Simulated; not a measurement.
# Li2CdBS4 (element-swapped structure): how the settings move a single-point run

How sensitive is a single-point run of Li2CdBS4 (element-swapped structure) to its settings? A reference run comes first, then four runs with altered input.

Method: reference: DFT r2SCAN, plane waves, PAW, scalar-relativistic, no spin polarisation.

### Step 1. The structure to begin with

It takes space group I-42m (No. 121, tetragonal). Conventional cell: a = 6.311 Å, b = 6.311 Å, c = 7.553 Å, α = 90.00°, β = 90.00°, γ = 90.00°. Li (site symmetry -4) is surrounded by 4 S at 2.40 Å. Cd (site symmetry -42m) has 8 S at 3.00 to 3.10 Å as nearest neighbours. Around B (site symmetry -42m) lie 4 S at 2.08 Å. S (site symmetry m) is surrounded by 1 B at 2.08 Å and 2 Li at 2.40 Å and 2 Cd at 3.00 to 3.10 Å.

As a file:

```xyz
8
Lattice="-3.1557 3.1557 3.7766 3.1557 -3.1557 3.7766 3.1557 3.1557 -3.7766" Properties=species:S:1:pos:R:3 pbc="T T T"
Li    0.0000    3.1557    1.8883
Li    3.1557    0.0000    1.8883
Cd    0.0000    0.0000    3.7766
B     0.0000    0.0000    0.0000
S     1.2049    1.2049    1.1851
S    -1.9508    1.9508    2.5915
S     1.9508    1.9508    4.9617
S     1.9508   -1.9508    2.5915
```

### Step 2. Baseline

input.yaml reads:

```yaml
crystal:
  lattice:
    - [-3.155672, 3.155672, 3.776619]
    - [3.155672, -3.155672, 3.776619]
    - [3.155672, 3.155672, -3.776619]
  atoms:
    - { symbol: Li, position: [0.75, 0.25, 0.5] }
    - { symbol: Li, position: [0.25, 0.75, 0.5] }
    - { symbol: Cd, position: [0.5, 0.5, 0.0] }
    - { symbol: B, position: [0.0, 0.0, 0.0] }
    - { symbol: S, position: [0.34781, 0.34781, 0.38182] }
    - { symbol: S, position: [0.65219, 0.03401, 0.0] }
    - { symbol: S, position: [0.96599, 0.96599, 0.61818] }
    - { symbol: S, position: [0.03401, 0.65219, 0.0] }
  symmetry: { tolerance: 0.0003 }
kpoints:
  mp_grid: { grid: [4, 4, 4], shift: [0, 0, 0] }
magnetization:
  spin_polarized: false
scf:
  occupations: { method: fermi_dirac }
hamiltonian:
  pseudopotentials: { kind: paw }
  xc: r2scan
basis:
  ecutwfc: 500
output:
  forces: true
  stress: true
  eigenvalues: true
```

Run with:

```bash
$ dft run input.yaml --threads 1 --pin off --max-ram 2560MiB --backend cpu --events-out ev --progress --plain --runs-dir out
```

Output (excerpt; [...] marks lines left out):

```text
Warning: RAYON_NUM_THREADS=1 ignored (pool sized by the plan → 1); use --threads N
[...]
Pseudopotentials: kind: paw
Pseudopotential: Li, paw, valence charge 3, recommended cutoff 500 eV (meta_gga), Li.paw
Pseudopotential: Cd, paw, valence charge 20, recommended cutoff 500 eV (meta_gga), Cd.paw
Pseudopotential: B, paw, valence charge 3, recommended cutoff 500 eV (meta_gga), B.paw
Pseudopotential: S, paw, valence charge 6, recommended cutoff 500 eV (meta_gga), S.paw
Functional definition: r2SCAN
[...]
Crystal: 8 atoms, lattice volume = 150.434 Å³
Basis set: ecut = 500 eV, 3833 PW (Γ), exchange–correlation on 180×180×180 points (64 copies of the dense FFT grid, shifted against one another)
Bands: 35, of which v1, the nominal top of the filled ones, is band 27 counted from 1 (26 counted from 0)
Symmetry: 8 space group operations
Space group: I-42m (ITA 121), of the structure as read, at distance tolerance 1.6e-3 Å
k-points: 13 of 64 (time reversal used)
[...]
SCF iter   1: F=—  HF=-12463.168352 eV  |F-HF|=—  |Δ(HF+E_count)|=         —  Δρ=5.46e-3  dr2=2.96e-2  dr2_τ=7.21e-2  ethr=1.77e-3  ⟨swp⟩=6.4  Hψ=1986  notcnv=0  defer=9
[...]
SCF iter   8: F=-12463.253013 eV  HF=-12463.253013 eV  |F-HF|=1.12e-9  |Δ(HF+E_count)|=   5.77e-8  Δρ=2.31e-6  dr2=9.90e-9  dr2_τ=3.21e-10  ethr=1.89e-10  ⟨swp⟩=10.2  Hψ=2071  notcnv=0
[...]
SCF converged after 8 iterations
Free energy (F): -12463.253013 eV
[...]
E sigma→0 (E₀):  -12463.162072 eV
Entropy (-TS):   -0.181882 eV (-22.735 meV/atom)
Fermi energy:    4.324925 eV
[...]
--- Forces (eV/Å), atoms counted from 1 ---
  atom   1  Li     0.00000000     0.00000000    -0.00000000
  atom   2  Li     0.00000000     0.00000000    -0.00000000
  atom   3  Cd     0.00000000    -0.00000000     0.00000000
  atom   4  B     -0.00000000    -0.00000000     0.00000000
  atom   5  S     -0.98056096    -0.98056096    -0.99776762
  atom   6  S     -0.98056096     0.98056096     0.99776762
  atom   7  S      0.98056096     0.98056096    -0.99776762
  atom   8  S      0.98056096    -0.98056096     0.99776762
[...]
--- Stress (GPa, compression-positive) ---
       -7.570760       0.000000       0.000000
        0.000000      -7.570760       0.000000
        0.000000       0.000000      -7.672249
  P = ⅓ Tr σ = -7.6046 GPa (-76.046 kbar)
--- Band table (eV; the first three rows and the last of 13) ---
[...]
```

Wall time 7.4 s (1 thread of Intel Xeon 6975P-C (Granite Rapids), shared host); peak memory 0.78 GiB.

### Step 3. Changing settings: starting moments, spin_polarized true, preconditioner ldos

input.yaml reads:

```yaml
crystal:
  lattice:
    - [-3.155672, 3.155672, 3.776619]
    - [3.155672, -3.155672, 3.776619]
    - [3.155672, 3.155672, -3.776619]
  atoms:
    - { symbol: Li, position: [0.75, 0.25, 0.5], spin: 4.0 }
    - { symbol: Li, position: [0.25, 0.75, 0.5], spin: -2.0 }
    - { symbol: Cd, position: [0.5, 0.5, 0.0], spin: 4.0 }
    - { symbol: B, position: [0.0, 0.0, 0.0], spin: 2.0 }
    - { symbol: S, position: [0.34781, 0.34781, 0.38182], spin: -0.5 }
    - { symbol: S, position: [0.65219, 0.03401, 0.0], spin: -4.0 }
    - { symbol: S, position: [0.96599, 0.96599, 0.61818], spin: 2.0 }
    - { symbol: S, position: [0.03401, 0.65219, 0.0], spin: -2.0 }
  symmetry: { tolerance: 0.0003 }
kpoints:
  mp_grid: { grid: [4, 4, 4], shift: [0, 0, 0] }
magnetization:
  spin_polarized: true
scf:
  occupations: { method: fermi_dirac }
  mixing: { preconditioner: ldos }
hamiltonian:
  pseudopotentials: { kind: paw }
  xc: r2scan
basis:
  ecutwfc: 500
output:
  forces: true
  stress: true
  eigenvalues: true
```

Run with:

```bash
$ dft run input.yaml --threads 1 --pin off --max-ram 2560MiB --backend cpu --events-out ev --progress --plain --runs-dir out
```

Output (excerpt; [...] marks lines left out):

```text
Warning: RAYON_NUM_THREADS=1 ignored (pool sized by the plan → 1); use --threads N
[...]
[... 6 set-up lines as earlier in the session ...]
[...]
Crystal: 8 atoms, lattice volume = 150.434 Å³
Basis set: ecut = 500 eV, 3833 PW (Γ), exchange–correlation on 180×180×180 points (64 copies of the dense FFT grid, shifted against one another)
Bands: 45, of which v1, the nominal top of the filled ones, is band 27 counted from 1 (26 counted from 0)
Symmetry: 1 space group operations
Space group: P1 (ITA 1), of the structure as read, at distance tolerance 1.6e-3 Å
Magnetic group: BNS 1.1 (UNI 1), of the structure as read, at distance tolerance 1.6e-3 Å
[...]
WARN: the starting moments were not kept: the SCF closed with an absolute magnetisation of 4.1e-5 μB, where they sum to 20.5 μB in size (8 sites). That is at most 0.1 of that sum. Measured as dr2_m measures the in/out step, that magnetisation stands 1.2e-10 eV from none, at or under the [...]
SCF converged after 28 iterations
Magnetization: -0.0000 μB (26.5000 up, 26.5000 down)
Absolute magnetization: 0.0000 μB (∫|ρ↑−ρ↓|, with the PAW one-centre terms)
Spin contamination: 0.0000 ħ² per cell (⟨S²⟩ above its minimum at these occupations)
[...]
Free energy (F): -12463.253013 eV
[...]
E sigma→0 (E₀):  -12463.162072 eV
Entropy (-TS):   -0.181883 eV (-22.735 meV/atom)
Fermi energy:    4.324911 eV
[...]
--- Forces (eV/Å), atoms counted from 1 ---
  atom   1  Li     0.00000034     0.00000073     0.00000037
  atom   2  Li     0.00000022    -0.00000087     0.00000077
  atom   3  Cd    -0.00000033     0.00000008    -0.00000053
  atom   4  B      0.00000022    -0.00000013    -0.00000064
  atom   5  S     -0.98055611    -0.98055640    -0.99775580
  atom   6  S     -0.98055548     0.98055539     0.99775564
  atom   7  S      0.98055639     0.98055613    -0.99775591
  atom   8  S      0.98055628    -0.98055629     0.99775640
[...]
--- Stress (GPa, compression-positive) ---
       -7.570738      -0.000001      -0.000000
       -0.000001      -7.570737      -0.000000
       -0.000000      -0.000000      -7.672236
  P = ⅓ Tr σ = -7.6046 GPa (-76.046 kbar)
--- Band table (eV; the first three rows and the last of 72) ---
[...]
```

It took 2.3 min on 1 thread of Intel Xeon 6975P-C (Granite Rapids), shared host; peak memory 1 GiB.

With the changed spin polarisation and mixing the energy stays within 0.5 meV/atom: no moment survives, so both runs end on the same non-magnetic state.

### Step 4. Changing settings: mp_grid.shift [0.5, 0.5, 0.5], eigensolver.kind davidson, xc revpbe, basis.precision f64

input.yaml: that of step 2 with these lines changed.

```diff
@@ -16,3 +16,3 @@
 kpoints:
-  mp_grid: { grid: [4, 4, 4], shift: [0, 0, 0] }
+  mp_grid: { grid: [4, 4, 4], shift: [0.5, 0.5, 0.5] }
 magnetization:
@@ -21,7 +21,9 @@
   occupations: { method: fermi_dirac }
+  eigensolver: { kind: davidson }
 hamiltonian:
   pseudopotentials: { kind: paw }
-  xc: r2scan
+  xc: revpbe
 basis:
   ecutwfc: 500
+  precision: f64
 output:
@@ -30 +32,5 @@
   eigenvalues: true
+  write_density: true
+  write_potential: true
+  elf: true
+  volumetric_format: npy
```

Run with:

```bash
$ dft run input.yaml --threads 1 --pin off --max-ram 2560MiB --backend cpu --events-out ev --progress --plain --runs-dir out
```

Output (excerpt; [...] marks lines left out):

```text
Warning: RAYON_NUM_THREADS=1 ignored (pool sized by the plan → 1); use --threads N
[...]
[... 1 set-up line as earlier in the session ...]
Pseudopotential: Li, paw, valence charge 3, recommended cutoff 420 eV (normal), Li.paw
Pseudopotential: Cd, paw, valence charge 20, recommended cutoff 420 eV (normal), Cd.paw
Pseudopotential: B, paw, valence charge 3, recommended cutoff 420 eV (normal), B.paw
Pseudopotential: S, paw, valence charge 6, recommended cutoff 420 eV (normal), S.paw
Functional definition: revPBE
[...]
Crystal: 8 atoms, lattice volume = 150.434 Å³
Basis set: ecut = 500 eV, 3833 PW (Γ), exchange–correlation on 90×90×90 points (8 copies of the dense FFT grid, shifted against one another)
Bands: 35, of which v1, the nominal top of the filled ones, is band 27 counted from 1 (26 counted from 0)
[... 2 set-up lines as earlier in the session ...]
[...]
SCF converged after 8 iterations
Free energy (F): -12449.969072 eV
[...]
E sigma→0 (E₀):  -12449.874712 eV
Entropy (-TS):   -0.188721 eV (-23.590 meV/atom)
Fermi energy:    4.629457 eV
[...]
--- Forces (eV/Å), atoms counted from 1 ---
  atom   1  Li    -0.00000000    -0.00000000     0.00000000
  atom   2  Li    -0.00000000     0.00000000     0.00000000
  atom   3  Cd     0.00000000     0.00000000     0.00000000
  atom   4  B     -0.00000000     0.00000000     0.00000000
  atom   5  S     -0.95571184    -0.95571184    -0.93778768
  atom   6  S     -0.95571184     0.95571184     0.93778768
  atom   7  S      0.95571184     0.95571184    -0.93778768
  atom   8  S      0.95571184    -0.95571184     0.93778768
[...]
--- Stress (GPa, compression-positive) ---
       -4.896417      -0.000000       0.000000
       -0.000000      -4.896417       0.000000
        0.000000       0.000000      -4.970205
  P = ⅓ Tr σ = -4.9210 GPa (-49.210 kbar)
--- Band table (eV; the first three rows and the last of 11) ---
[...]
```

It took 6.8 s on 1 thread of Intel Xeon 6975P-C (Granite Rapids), shared host; peak memory 0.44 GiB.

A change of functional puts the total energy on another scale; the pressure goes from -7.6 to -4.9 GPa and the largest force goes from 1.71 to 1.65 eV/Å. The k-point mesh changed too.

### Step 5. Changing settings: occupations.method tetrahedron

input.yaml: that of step 2 with these lines changed.

```diff
@@ -20,3 +20,3 @@
 scf:
-  occupations: { method: fermi_dirac }
+  occupations: { method: tetrahedron }
 hamiltonian:
```

Run with:

```bash
$ dft run input.yaml --threads 1 --pin off --max-ram 2560MiB --backend cpu --events-out ev --progress --plain --runs-dir out
```

Output (excerpt; [...] marks lines left out):

```text
Warning: output.forces, output.stress, relax.cell or npt_langevin: where a Kohn–Sham band that disperses or a degenerate level is filled in part under the method tetrahedron, the forces or the stress that this run publishes need not agree with its energy (scf.occupations.method in the [...]
Warning: RAYON_NUM_THREADS=1 ignored (pool sized by the plan → 1); use --threads N
band count auto-derived: 36 (N_el = 53.0; filled up to band 27; 35 by the electrons, moments and atoms)
[...]
[... 6 set-up lines as earlier in the session ...]
[...]
Crystal: 8 atoms, lattice volume = 150.434 Å³
[...]
SCF converged after 8 iterations
Stability not checked: this state was not tested for a lower state beside it, because cold or Methfessel-Paxton smearing, or corrected tetrahedra, fill the levels in a way that the test cannot read (fill_not_monotonic; see scf.lower_state_search)
Free energy (F): -12463.146275 eV
[...]
E sigma→0 (E₀):  -12463.146275 eV
Entropy (-TS):   -0.008044 eV (-1.005 meV/atom)
Fermi energy:    4.242392 eV
[...]
--- Forces (eV/Å), atoms counted from 1 ---
  atom   1  Li    -0.00000000     0.00000000    -0.00000000
  atom   2  Li     0.00000000     0.00000000     0.00000000
  atom   3  Cd     0.00000000     0.00000000    -0.00000000
  atom   4  B     -0.00000000     0.00000000    -0.00000000
  atom   5  S     -0.96962568    -0.96962568    -0.99866265
  atom   6  S     -0.96962568     0.96962568     0.99866265
  atom   7  S      0.96962568     0.96962568    -0.99866265
  atom   8  S      0.96962568    -0.96962568     0.99866265
[...]
--- Stress (GPa, compression-positive) ---
       -7.637036      -0.000000       0.000000
        0.000000      -7.637036       0.000000
        0.000000       0.000000      -7.834189
  P = ⅓ Tr σ = -7.7028 GPa (-77.028 kbar)
--- Band table (eV; the first three rows and the last of 13) ---
[...]
```

Wall time 8.3 s (1 thread of Intel Xeon 6975P-C (Granite Rapids), shared host); peak memory 0.78 GiB.

Changing the smearing moves the energy by +2.0 meV/atom (σ→0 values).

### Step 6. The same system, input altered

input.yaml: that of step 2 with these lines changed.

```diff
@@ -6,3 +6,3 @@
   atoms:
-    - { symbol: Li, position: [0.75, 0.25, 0.5] }
+    - { symbol: Li, position: [0.75, 0.25, 0.5], spin: 2.0 }
     - { symbol: Li, position: [0.25, 0.75, 0.5] }
@@ -17,6 +17,5 @@
   mp_grid: { grid: [4, 4, 4], shift: [0, 0, 0] }
-magnetization:
-  spin_polarized: false
 scf:
   occupations: { method: fermi_dirac }
+  max_iter: 50
 hamiltonian:
```

Run with:

```bash
$ dft run input.yaml --threads 1 --pin off --max-ram 2560MiB --backend cpu --events-out ev --progress --plain --runs-dir out
```

Output:

```text
Error: inconsistent input (magnetization.spin_polarized): false but per-atom `spin:`, `per_species`, `initial_magnetization`, `magnetic_field`, or `spin_locking` is set
```

Wall time 0.01 s (1 thread of Intel Xeon 6975P-C (Granite Rapids), shared host); peak memory 0.1 GiB.

### Step 7. Reading the log

Nothing was computed: the input was turned down at the start. Its message: «inconsistent input (magnetization.spin_polarized): false but per-atom `spin:`, `per_species`, `initial_magnetization`, `magnetic_field`, or `spin_locking` is set»

The suspect setting: magnetization.spin_polarized is missing. Starting moments are given, but spin polarisation is off.

Fix: make the spin settings agree.

### Step 8. All runs together

```csv
run,ending,energy change,pressure (GPa),gap (eV),force (eV/Å),cycles,time
reference,converged,0,-7.6,0.00,1.71,8,7.4 s
"1: starting moments, spin_polarized true, preconditioner ldos",converged,0.0 meV/atom,-7.6,0.00,1.71,28,2.3 min
"2: mp_grid.shift [0.5, 0.5, 0.5], eigensolver.kind davidson, xc revpbe, basis.precision f64",converged,not comparable,-4.9,0.00,1.65,8,6.8 s
3: occupations.method tetrahedron,converged,+2.0 meV/atom (σ→0),-7.7,0.00,1.70,8,8.3 s
"4: starting moments, spin_polarized left out",refused,-,-,-,-,-,0.01 s
```

Times don't compare one to one where runs were asked for different outputs or read a saved state (see the inputs); cycles may leave out searches for a lower state.

Residual by cycle in the longest SCF loop of each run; runs are numbered as in the table. The quantity is the density residual dr2, in eV.

```csv
cycle,reference,run 1,run 2,run 3
1,0.0296,3.86,0.00847,0.0287
3,8.4e-4,0.218,4.1e-4,8.4e-4
6,1.2e-6,0.45,1.3e-6,1.0e-6
8,9.9e-9,0.549,1.2e-8,6.0e-9
11,-,0.00748,-,-
13,-,6.9e-4,-,-
16,-,4.1e-6,-,-
18,-,2.4e-7,-,-
21,-,7.0e-8,-,-
23,-,8.5e-8,-,-
26,-,2.1e-9,-,-
28,-,1.2e-10,-,-
```

What this shows: The pressure spans -7.7 to -4.9 GPa over the reference and the converged variants. 1 of the 4 altered inputs did not end normally.

The reference is no final answer either: its mesh is coarse for a cell with so small a gap or none; the cell is far from equilibrium (-8 GPa, forces up to 1.7 eV/Å), so its values aren't those of the relaxed material; the structure is made up and not relaxed.
